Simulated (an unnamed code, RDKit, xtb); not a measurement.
**Isomers of C5H7FGeO, a sample narrowed down**

Which of a sample of isomers of C5H7FGeO is the most stable in the gas at 298.15 K, and what are its properties? The sample is small against all isomers, and the most stable one of this formula need not be in it.

The funnel: GFN2-xTB relaxations, single points with a density functional, relaxations at B3LYP/def2-SVP, harmonic vibrations (at GFN2-xTB), and a last energy at a higher level. All values are calculated.

1 further run of the same task is left out (set aside as unsound or not needed).

### Step 1. Drawing up candidates

Isomers were taken from a list of plausible structures; this is a sample, not all of them. That gives 10 candidates.

| label | SMILES | spin |
| --- | --- | --- |
| c083 | CC(=O)C1=[CH][GeH2][C@@H]1F | singlet |
| c259 | O=[C]1C=[C](CCF)[GeH2]1 | singlet |
| c289 | Fc1coc([CH2][GeH3])c1 | singlet |
| c325 | C=CC[C](=C=O)[GeH2][F] | singlet |
| c456 | F[C]1=C(C2CC2)[O][GeH2]1 | singlet |
| c477 | C#[C][GeH2][C@H](F)C(C)=O | singlet |
| c494 | C#CC[C@]1(F)O[CH2][GeH2]1 | singlet |
| c744 | C=[C](C)[Ge@@H]1[O]C=[C]1F | singlet |
| c770 | [CH3][GeH2][c]1ccc(F)o1 | singlet |
| c843 | C=C[C@@H](F)[C]([GeH3])=C=O | singlet |

Candidates are built by distance geometry, with a force field where one applies, in up to four conformers (letters a to d).

### Step 2. Search with GFN2-xTB

All 27 starts are relaxed the same way. One of them, c494b (taken from a list of plausible isomers, embedded by distance geometry and UFF), in full:

The input, start.xyz:

```xyz
15
c494b
C     -0.025505    -5.013543    -0.944768
C      0.065823    -3.807243    -0.947281
C      0.241163    -2.379126    -1.047583
C     -0.872142    -1.735443    -1.823373
C     -1.971362    -0.036773    -1.202530
F     -0.893245    -2.215509    -3.074189
Ge    -2.604848    -1.812539    -0.986634
O     -0.709135    -0.303864    -1.825230
H     -0.180116    -6.093399    -0.925799
H      1.218076    -2.152485    -1.431276
H      0.234121    -1.988303     0.052664
H     -2.591673     0.584289    -1.907564
H     -1.745348     0.492393    -0.252031
H     -3.751455    -2.164707    -1.963984
H     -2.571023    -2.243711     0.482446
```

On the command line:

```sh
$ xtb start.xyz --gfn 2 --opt
```

The program printed (excerpt; [...] marks lines left out):

```text
* xtb version 6.7.1
[...]
          :  # basis functions                  45          :
[...]
          :  # electrons                        44          :
[...]
          :  Hamiltonian                  GFN2-xTB          :
[...]
          :  net charge                          0          :
          :  unpaired electrons                  0          :
[...]
   *** convergence criteria satisfied after 13 iterations ***
[...]
   *** GEOMETRY OPTIMIZATION CONVERGED AFTER 19 ITERATIONS ***
[...]
   *** convergence criteria satisfied after 3 iterations ***
[...]
         ::                     SUMMARY                     ::
         :::::::::::::::::::::::::::::::::::::::::::::::::::::
         :: total energy             -24.886575836159 Eh    ::
         :: gradient norm              0.000951530245 Eh/a0 ::
         :: HOMO-LUMO gap              5.489556286961 eV    ::
         ::.................................................::
         :: SCC energy               -25.168492380046 Eh    ::
         :: -> isotropic ES            0.033909070142 Eh    ::
         :: -> anisotropic ES         -0.002244593535 Eh    ::
         :: -> anisotropic XC          0.005741345931 Eh    ::
         :: -> dispersion             -0.010658302308 Eh    ::
         :: repulsion energy           0.281916543887 Eh    ::
         :: add. restraining           0.000000000000 Eh    ::
         :: total charge              -0.000000000000 e     ::
         :::::::::::::::::::::::::::::::::::::::::::::::::::::
[...]
        22        2.0000           -0.4039147             -10.9911 (HOMO)
        23                         -0.2021772              -5.5015 (LUMO)
[...]
     #   Z          covCN         q      C6AA      α(0)
     1   6 C        1.909    -0.104    34.001     9.417
     2   6 C        1.971    -0.021    31.629     9.082
     3   6 C        3.806    -0.055    21.555     6.609
     4   6 C        3.598     0.237    17.421     6.039
     5   6 C        3.675     0.022    20.435     6.477
     6   9 F        0.799    -0.259    11.864     4.069
     7  32 Ge       3.793     0.136   168.904    23.326
     8   8 O        1.851    -0.323    19.369     5.943
     9   1 H        0.928     0.085     1.926     2.170
    10   1 H        0.924     0.081     1.973     2.197
    11   1 H        0.924     0.070     2.081     2.256
    12   1 H        0.924     0.047     2.361     2.403
    13   1 H        0.924     0.046     2.370     2.407
    14   1 H        0.935     0.022     2.697     2.568
[...]
     #   Z sym  total        # sym  WBO       # sym  WBO       # sym  WBO
 ---------------------------------------------------------------------------
     1   6 C    3.973 --     2 C    2.884     9 H    0.969
     2   6 C    3.979 --     1 C    2.884     3 C    1.053
     3   6 C    3.995 --     2 C    1.053     4 C    0.978    11 H    0.949
                            10 H    0.945
     4   6 C    3.838 --     8 O    1.025     3 C    0.978     6 F    0.881
                             7 Ge   0.780
     5   6 C    3.920 --     8 O    0.969    13 H    0.967    12 H    0.963
                             7 Ge   0.874
     6   9 F    1.058 --     4 C    0.881
     7  32 Ge   3.493 --     5 C    0.874    15 H    0.824    14 H    0.819
                             4 C    0.780
     8   8 O    2.127 --     4 C    1.025     5 C    0.969
     9   1 H    0.992 --     1 C    0.969
[...]
molecular dipole:
                 x           y           z       tot (Debye)
 q only:       -0.699      -0.371       0.867
   full:       -0.540      -0.166       0.785       2.459
molecular quadrupole (traceless):
[...]
          | TOTAL ENERGY              -24.886575836159 Eh   |
          | GRADIENT NORM               0.000951530245 Eh/α |
          | HOMO-LUMO GAP               5.489556286961 eV   |
           -------------------------------------------------
[...]
```

### Step 3. What the search left

27 of the 27 relaxations converged; 4 ended on a minimum already found. 23 distinct structures remain, the lowest 22 here:

| label | start | SMILES after | spin | energy (kcal/mol) |
| --- | --- | --- | --- | --- |
| c289a | drawn | Fc1coc([CH2][GeH3])c1 | singlet | 0.0 |
| c770b | drawn | [CH3][GeH2][c]1ccc(F)o1 | singlet | 4.8 |
| c325d | drawn | C=CC[C](=C=O)[GeH2][F] | singlet | 4.9 |
| c325c | drawn | C=CC[C](=C=O)[GeH2][F] | singlet | 5.2 |
| c325a | drawn | C=CC[C](=C=O)[GeH2][F] | singlet | 5.2 |
| c325b | drawn | C=CC[C](=C=O)[GeH2][F] | singlet | 5.3 |
| c770a | drawn | [CH3][GeH2][c]1ccc(F)o1 | singlet | 5.3 |
| c456a | drawn | [F][C]1[GeH2][O][C]1[CH]1[CH2][CH2]1 ‡ | singlet | 26.8 |
| c843a | drawn | C=C[C@@H](F)[C]([GeH3])=C=O | singlet | 33.9 |
| c843d | drawn | C=C[C@@H](F)[C]([GeH3])=C=O | singlet | 36.6 |
| c843b | drawn | C=C[C@@H](F)[C]([GeH3])=C=O | singlet | 36.6 |
| c843c | drawn | C=C[C@@H](F)[C]([GeH3])=C=O | singlet | 37.4 |
| c259c | drawn | O=[C]1C=[C](CCF)[GeH2]1 | singlet | 37.4 |
| c259a | drawn | O=[C]1C=[C](CCF)[GeH2]1 | singlet | 39.9 |
| c744c | drawn | [CH2][C]([CH3])[GeH]1[O][CH][C]1[F] ‡ | singlet | 41.3 |
| c083a | drawn | CC(=O)C1=[CH][GeH2][C@@H]1F | singlet | 41.4 |
| c744b | drawn | [CH2][C]([CH3])[GeH]1[O][CH][C]1[F] ‡ | singlet | 41.8 |
| c083b | drawn | CC(=O)C1=[CH][GeH2][C@@H]1F | singlet | 42.8 |
| c477d | drawn | C#[C][GeH2][C@H](F)C(C)=O | singlet | 50.2 |
| c477c | drawn | C#[C][GeH2][C@H](F)C(C)=O | singlet | 54.3 |
| c477b | drawn | C#[C][GeH2][C@H](F)C(C)=O | singlet | 55.1 |
| c494b | drawn | C#CC[C@]1(F)O[CH2][GeH2]1 | singlet | 58.8 |

‡ marks the bonded skeleton alone, with all bonds drawn single: no Lewis structure was assigned that passes a check against the bond lengths.

### Step 4. Single points on the low minima

A choice of the minima (the low ones first, few conformers of a pattern, up to a cap) and the lowest that fell apart get a single point at r2SCAN-D4/def2-SVP on the tight-binding geometry, and one at HF/STO-3G for comparison. The lowest singlets are also tried as triplets at the same geometry (label ending in t). Within 30 kcal/mol but not screened, among others: c325a, c325b. The first, c289a:

The input, input.yaml:

```yaml
crystal:
  periodic: [false, false, false]
  atoms:
    - {symbol: C, position_ang: [-0.478012, -2.980369, 1.376203]}
    - {symbol: C, position_ang: [-1.349143, -3.743469, 0.662687]}
    - {symbol: C, position_ang: [-0.995456, -1.916993, -0.484739]}
    - {symbol: C, position_ang: [-1.223834, -1.058746, -1.669229]}
    - {symbol: C, position_ang: [-0.240108, -1.791997, 0.643492]}
    - {symbol: F, position_ang: [0.059283, -3.290092, 2.560235]}
    - {symbol: Ge, position_ang: [-2.610186, -1.926854, -2.782112]}
    - {symbol: O, position_ang: [-1.662125, -3.088942, -0.471412]}
    - {symbol: H, position_ang: [-1.790327, -4.701992, 0.841071]}
    - {symbol: H, position_ang: [-1.535246, -0.059691, -1.358566]}
    - {symbol: H, position_ang: [-0.296497, -0.936303, -2.233372]}
    - {symbol: H, position_ang: [-3.877013, -2.102629, -2.018272]}
    - {symbol: H, position_ang: [-2.902885, -1.056885, -3.965848]}
    - {symbol: H, position_ang: [-2.149322, -3.248379, -3.291538]}
    - {symbol: H, position_ang: [0.396519, -0.980180, 0.926029]}
basis:
  gaussian: {orbitals: def2-SVP}
hamiltonian: {xc: {name: r2SCAN}, dispersion: d4}
scf: {lower_state_search: "off"}
```

On the command line:

```sh
$ dft run input.yaml --threads 4 --pin off --max-ram 7830MiB --events-out events.jsonl --progress --plain --runs-dir runs
```

The program printed (excerpt; [...] marks lines left out):

```text
Warning: RAYON_NUM_THREADS=4 ignored (pool sized by the plan → 4); use --threads N
Functional definition: r2SCAN
  name "r2SCAN"
[...]
1838 factors; their error is unknown
[...]
mean field -66559.84916936 eV, -2446.0293410877 hartree, gradient 9.0e-6 eV, S^2 0.000000; 0 other end points of the search recorded, 0 dependent functions left out
reference -66559.84918040 eV, -2446.0293414934 hartree; 43, 43 occupied and 122, 122 virtual orbitals, 1838 factors
Total energy: -66559.95260356 eV, -2446.0331422245 hartree
Checks for a lower state left out: stability, starts, cluster_reference, orbital_swaps, neighbouring_geometries, increment
```

Run time: 1 s. Hardware: 4 threads of AMD EPYC 9R45 (Zen 5), shared host; peak memory 0.26 GiB.

Relative energies in kcal/mol, each column from its lowest structure that stays in one piece:

```
 label                                  SMILES     spin  GFN2-xTB  HF/STO-3G  r2SCAN-D4/def2-SVP
 c325d                  C=CC[C](=C=O)[GeH2][F]  singlet       4.9       62.9                 0.0
 c325c                  C=CC[C](=C=O)[GeH2][F]  singlet       5.2       62.2                 0.4
 c770b                 [CH3][GeH2][c]1ccc(F)o1  singlet       4.8        0.0                 4.8
 c770a                 [CH3][GeH2][c]1ccc(F)o1  singlet       5.3        0.1                 5.6
 c289a                   Fc1coc([CH2][GeH3])c1  singlet       0.0       11.7                13.5
 c456a  [F][C]1[GeH2][O][C]1[CH]1[CH2][CH2]1 ‡  singlet      26.8       50.0                35.8
c325dt                  C=CC[C](=C=O)[GeH2][F]  triplet         –          –                77.9
c770bt                 [CH3][GeH2][c]1ccc(F)o1  triplet         –          –                94.8
```

‡ marks the bonded skeleton alone, with all bonds drawn single: no Lewis structure was assigned that passes a check against the bond lengths.

Measured from c325d, GFN2-xTB misplaces c289a by 18 kcal/mol against r2SCAN-D4/def2-SVP, so minima dropped on its energies alone could hide the lowest isomer.

### Step 5. Third filter: density-functional geometries

3 candidates are relaxed at B3LYP/def2-SVP (chosen among the lowest in one piece, one conformer a pattern). The first, c325d:

The input, input.yaml:

```yaml
basis:
  gaussian:
    orbitals: def2-SVP
crystal:
  periodic: [false, false, false]
  atoms:
    - {symbol: C, position_ang: [1.469688, -2.176913, 0.070818]}
    - {symbol: C, position_ang: [0.737583, -1.322823, 0.763324]}
    - {symbol: C, position_ang: [-0.695832, -1.025340, 0.448332]}
    - {symbol: C, position_ang: [-0.781253, 0.310740, -0.271660]}
    - {symbol: C, position_ang: [-1.195932, 1.411530, 0.262482]}
    - {symbol: F, position_ang: [-1.023218, -0.885853, -2.925299]}
    - {symbol: Ge, position_ang: [-0.111281, 0.368301, -2.105056]}
    - {symbol: O, position_ang: [-1.572222, 2.424392, 0.696165]}
    - {symbol: H, position_ang: [1.046548, -2.744409, -0.743966]}
    - {symbol: H, position_ang: [2.506226, -2.359609, 0.297867]}
    - {symbol: H, position_ang: [1.165973, -0.755686, 1.579755]}
    - {symbol: H, position_ang: [-1.098533, -1.798278, -0.210993]}
    - {symbol: H, position_ang: [-1.292311, -0.987570, 1.361424]}
    - {symbol: H, position_ang: [1.291690, -0.142534, -2.285496]}
    - {symbol: H, position_ang: [-0.449981, 1.607382, -2.884372]}
hamiltonian:
  xc: {name: B3LYP}
relax:
  f_tol: 0.006
scf:
  lower_state_search: off
```

On the command line:

```sh
$ dft run input.yaml --threads 4 --pin off --max-ram 7830MiB --events-out events.jsonl --progress --plain --runs-dir runs
```

The program printed:

```text
Warning: RAYON_NUM_THREADS=4 ignored (pool sized by the plan → 4); use --threads N
The last accepted step is kept in runs//last_step.txt (removed where the run ends without a failure and the disk answers)
Functional definition: B3LYP
  name "B3LYP"
  parameter a0 = 0.2
  parameter ax = 0.72
  parameter ac = 0.81
  exchange = (1 - a0 - ax)*slater_x + ax*b88_x + a0*exact_x
  correlation = (1 - ac)*vwn_rpa_c + ac*lyp_c
these checks for a lower state are left out or cut short: stability, starts, cluster_reference, orbital_swaps, neighbouring_geometries, increment
1833 factors; integrals over basis functions are off by at most 3.5e-4 eV
mean field evaluation 1: about -66556.7827 eV, gradient 6.9e1 eV
mean field evaluation 2: about -66548.2686 eV, gradient 9.7e1 eV
mean field evaluation 4: about -66567.0944 eV, gradient 3.9e0 eV
mean field evaluation 8: about -66567.1666 eV, gradient 2.9e-1 eV
mean field evaluation 16: about -66567.1668 eV, gradient 6.6e-5 eV
mean field -66567.16684243 eV, -2446.2982606129 hartree, gradient 5.2e-6 eV, S^2 0.000000; 0 other end points of the search recorded, 0 dependent functions left out
the calculation of the forces begins
reference -66567.16711868 eV, -2446.2982707650 hartree; 43, 43 occupied and 122, 122 virtual orbitals, 1833 factors
relax step   1: F+E_penalty+E_count = -66567.16684243 eV  Δ(F+E_penalty+E_count) = +0.000e0 eV  max|allowed force component| = 1.150e0 eV/Å  Δτ_max = 0.0000 Å  (17 SCF iters, accepted)
these checks for a lower state are left out or cut short: stability, starts, cluster_reference, orbital_swaps, neighbouring_geometries, increment
1833 factors; integrals over basis functions are off by at most 3.7e-4 eV
mean field -66567.29705321 eV, -2446.3030457710 hartree, gradient 1.5e-6 eV, S^2 0.000000; 0 other end points of the search recorded, 0 dependent functions left out
the calculation of the forces begins
reference -66567.29733089 eV, -2446.3030559756 hartree; 43, 43 occupied and 122, 122 virtual orbitals, 1833 factors
relax step   2: F+E_penalty+E_count = -66567.29705321 eV  Δ(F+E_penalty+E_count) = -1.302e-1 eV  max|allowed force component| = 3.296e-1 eV/Å  Δτ_max = 0.1277 Å  (23 SCF iters, accepted)
these checks for a lower state are left out or cut short: stability, starts, cluster_reference, orbital_swaps, neighbouring_geometries, increment
1833 factors; integrals over basis functions are off by at most 3.7e-4 eV
mean field evaluation 32: about -66567.3046 eV, gradient 2.3e-4 eV
mean field -66567.30463590 eV, -2446.3033244297 hartree, gradient 2.1e-6 eV, S^2 0.000000; 0 other end points of the search recorded, 0 dependent functions left out
the calculation of the forces begins
reference -66567.30491631 eV, -2446.3033347344 hartree; 43, 43 occupied and 122, 122 virtual orbitals, 1833 factors
relax step   3: F+E_penalty+E_count = -66567.30463590 eV  Δ(F+E_penalty+E_count) = -7.583e-3 eV  max|allowed force component| = 3.473e-1 eV/Å  Δτ_max = 0.1548 Å  (22 SCF iters, accepted)
[... from here on, the SCF cycles and remarks between the steps are left out ...]
relax step   4: F+E_penalty+E_count = -66567.31890534 eV  Δ(F+E_penalty+E_count) = -1.427e-2 eV  max|allowed force component| = 2.288e-1 eV/Å  Δτ_max = 0.0377 Å  (23 SCF iters, accepted)
relax step   5: F+E_penalty+E_count = -66567.32304470 eV  Δ(F+E_penalty+E_count) = -4.139e-3 eV  max|allowed force component| = 1.414e-1 eV/Å  Δτ_max = 0.0458 Å  (23 SCF iters, accepted)
relax step   6: F+E_penalty+E_count = -66567.32954576 eV  Δ(F+E_penalty+E_count) = -6.501e-3 eV  max|allowed force component| = 1.037e-1 eV/Å  Δτ_max = 0.1117 Å  (21 SCF iters, accepted)
relax step   7: F+E_penalty+E_count = -66567.33267484 eV  Δ(F+E_penalty+E_count) = -3.129e-3 eV  max|allowed force component| = 1.895e-1 eV/Å  Δτ_max = 0.1127 Å  (21 SCF iters, accepted)
relax step   8: F+E_penalty+E_count = -66567.33443260 eV  Δ(F+E_penalty+E_count) = -1.758e-3 eV  max|allowed force component| = 1.343e-1 eV/Å  Δτ_max = 0.0359 Å  (23 SCF iters, accepted)
relax step   9: F+E_penalty+E_count = -66567.33662372 eV  Δ(F+E_penalty+E_count) = -2.191e-3 eV  max|allowed force component| = 4.147e-2 eV/Å  Δτ_max = 0.0809 Å  (21 SCF iters, accepted)
relax step  10: F+E_penalty+E_count = -66567.33674835 eV  Δ(F+E_penalty+E_count) = -1.246e-4 eV  max|allowed force component| = 4.880e-2 eV/Å  Δτ_max = 0.0583 Å  (21 SCF iters, accepted)
relax step  11: F+E_penalty+E_count = -66567.33727636 eV  Δ(F+E_penalty+E_count) = -5.280e-4 eV  max|allowed force component| = 3.739e-2 eV/Å  Δτ_max = 0.0125 Å  (23 SCF iters, accepted)
relax step  12: F+E_penalty+E_count = -66567.33745928 eV  Δ(F+E_penalty+E_count) = -1.829e-4 eV  max|allowed force component| = 1.130e-2 eV/Å  Δτ_max = 0.0077 Å  (16 SCF iters, accepted)
relax step  13: F+E_penalty+E_count = -66567.33749051 eV  Δ(F+E_penalty+E_count) = -3.122e-5 eV  max|allowed force component| = 2.544e-2 eV/Å  Δτ_max = 0.0092 Å  (15 SCF iters, accepted)
relax step  14: F+E_penalty+E_count = -66567.33756583 eV  Δ(F+E_penalty+E_count) = -7.532e-5 eV  max|allowed force component| = 9.131e-3 eV/Å  Δτ_max = 0.0068 Å  (15 SCF iters, accepted)
relax step  15: F+E_penalty+E_count = -66567.33758626 eV  Δ(F+E_penalty+E_count) = -2.043e-5 eV  max|allowed force component| = 2.732e-3 eV/Å  Δτ_max = 0.0069 Å  (14 SCF iters, accepted)
these checks for a lower state are left out or cut short: stability, starts, cluster_reference, orbital_swaps, neighbouring_geometries, increment
1833 factors; integrals over basis functions are off by at most 3.6e-4 eV
mean field -66567.33759721 eV, -2446.3045357354 hartree, gradient 1.9e-6 eV, S^2 0.000000; 0 other end points of the search recorded, 0 dependent functions left out
the calculation of the forces begins
reference -66567.33787900 eV, -2446.3045460911 hartree; 43, 43 occupied and 122, 122 virtual orbitals, 1833 factors
relax step  16: F+E_penalty+E_count = -66567.33759721 eV  Δ(F+E_penalty+E_count) = -1.095e-5 eV  max|allowed force component| = 3.239e-3 eV/Å  Δτ_max = 0.0066 Å  (14 SCF iters, accepted)
Total energy: -66567.33787900 eV, -2446.3045460911 hartree
Atom 0 at     1.477742    -2.435836     0.250811 Å, force     0.000566     0.001906    -0.001358 eV/Å
Atom 1 at     0.866480    -1.330551     0.685883 Å, force     0.001730     0.000646     0.000771 eV/Å
Atom 2 at    -0.581343    -0.993570     0.435691 Å, force    -0.001168    -0.000827    -0.000153 eV/Å
Atom 3 at    -0.763330     0.316155    -0.342439 Å, force    -0.001176    -0.000160     0.002015 eV/Å
Atom 4 at    -1.381731     1.370127     0.154273 Å, force     0.001257    -0.000109    -0.000728 eV/Å
Atom 5 at    -1.123818    -0.610540    -3.140612 Å, force    -0.002277    -0.002648    -0.001985 eV/Å
Atom 6 at    -0.159866     0.496458    -2.175130 Å, force     0.001931     0.001064     0.001752 eV/Å
Atom 7 at    -1.917884     2.320139     0.565577 Å, force    -0.000496     0.000016    -0.000218 eV/Å
Atom 8 at     0.945111    -3.192081    -0.335717 Å, force    -0.002455    -0.003239    -0.002572 eV/Å
Atom 9 at     2.531974    -2.629362     0.467349 Å, force     0.000208     0.000370     0.001305 eV/Å
Atom 10 at     1.433358    -0.590377     1.264603 Å, force     0.000454     0.001341     0.001055 eV/Å
Atom 11 at    -1.064942    -1.814945    -0.118813 Å, force     0.000551    -0.000021     0.000363 eV/Å
Atom 12 at    -1.111199    -0.912567     1.400442 Å, force    -0.000099     0.000543    -0.000326 eV/Å
Atom 13 at     1.287004     0.016146    -2.359375 Å, force     0.000817     0.000478     0.000065 eV/Å
Atom 14 at    -0.440411     1.914132    -2.699217 Å, force     0.000156     0.000641     0.000014 eV/Å
Dipole moment:     0.341140    -0.036057     0.255314 e Å
Checks for a lower state left out: stability, starts, cluster_reference, orbital_swaps, neighbouring_geometries, increment
```

It took 27 s on 4 threads of AMD EPYC 9R45 (Zen 5), shared host; peak memory 0.51 GiB.

Energy change by step (eV): 0.0000, -0.1302, -0.1378, -0.1521, -0.1562, -0.1627, -0.1658, -0.1676, -0.1698, -0.1699, -0.1704, -0.1706, -0.1706, -0.1707, -0.1707, -0.1708.

After the run. Bond lengths: C1–C2 1.336 Å, C2–C3 1.507 Å, C3–C4 1.534 Å, C4–C5 1.319 Å, C4–Ge7 1.938 Å, F6–Ge7 1.757 Å, C5–O8 1.166 Å, C1–H9 1.095 Å, C1–H10 1.094 Å, C2–H11 1.097 Å, C3–H12 1.103 Å, C3–H13 1.104 Å, Ge7–H14 1.536 Å, Ge7–H15 1.537 Å. Some angles: C1–C2–C3 124.8°, C2–C3–C4 112.9°, C3–C4–C5 123.1°, C3–C4–Ge7 121.5°, C5–C4–Ge7 115.3°, C4–C5–O8 178.3°, C4–Ge7–F6 106.9°, C1–C2–H11 119.6°, C3–C2–H11 115.7°, C2–C1–H9 121.5°.

(Continued in part 2 of 2.)
